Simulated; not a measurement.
# CoTe: the cost of one run

Computed with an electronic-structure code (DFT PBE+U (U_eff = 3.3 eV on Co 3d), scalar-relativistic, plane waves, PAW, unless a step's input says otherwise).

The COD entry's cell or inner coordinates are ideal or old and differ from later refinements, so a difference from it is no clean test against experiment.

These runs use a low cutoff (300 eV) and a coarse mesh on purpose, to show what cheap settings give: their numbers aren't properties of the material.

## (1) The structure to begin with

Symmetry: P6_3/mmc, No. 194, hexagonal system. The conventional cell has a = 3.886 Å, b = 3.886 Å, c = 5.360 Å, α = 90.00°, β = 90.00°, γ = 120.00°. Co (site symmetry -3m) has 6 Te at 2.61 Å and 2 Co at 2.68 Å as nearest neighbours. Te (site symmetry -6m2) is surrounded by 6 Co at 2.61 Å.

Structure file:

```
Co Te
1.0
     3.88600    0.00000    0.00000
    -1.94300    3.36537    0.00000
     0.00000    0.00000    5.36000
Co Te
2 2
Direct
  0.00000 0.00000 0.00000
  0.00000 0.00000 0.50000
  0.33333 0.66667 0.25000
  0.66667 0.33333 0.75000
```

Starting moments: Co 3.00 μB.

## (2) A coarse mesh, to find the state of the open shells

Input file input.yaml:

```yaml
crystal:
  lattice:
    - [3.886, 0.0, 0.0]
    - [-1.943, 3.3653747191, 0.0]
    - [0.0, 0.0, 5.36]
  atoms:
    - { symbol: Co, position: [0.0, 0.0, 0.0], spin: 3.0 }
    - { symbol: Co, position: [0.0, 0.0, 0.5], spin: 3.0 }
    - { symbol: Te, position: [0.3333333333, 0.6666666667, 0.25] }
    - { symbol: Te, position: [0.6666666667, 0.3333333333, 0.75] }
basis:
  ecutwfc: 300
  ecutrho_ratio: 4
kpoints:
  mp_grid: { grid: [4, 4, 3] }
hamiltonian:
  xc: pbe
  hubbard: { sites: [{ species: Co, l: d, u_eff: 3.3 }] }
scf:
  occupations: { method: gaussian, width: 0.05 }
output:
  forces: true
  stress: true
  eigenvalues: true
  populations: true
  hubbard: { sites: [{ species: Co, l: d }] }
magnetization:
  spin_polarized: true
```

The run is started by

```bash
$ dft run input.yaml --threads 1 --pin off --max-ram 2560MiB --backend cpu --events-out ev --progress --plain --runs-dir out
```

Q: Estimate wall time and peak memory on 1 thread of Arm Neoverse V1, shared host.

About 56 s, with a peak of 0.48 GiB.
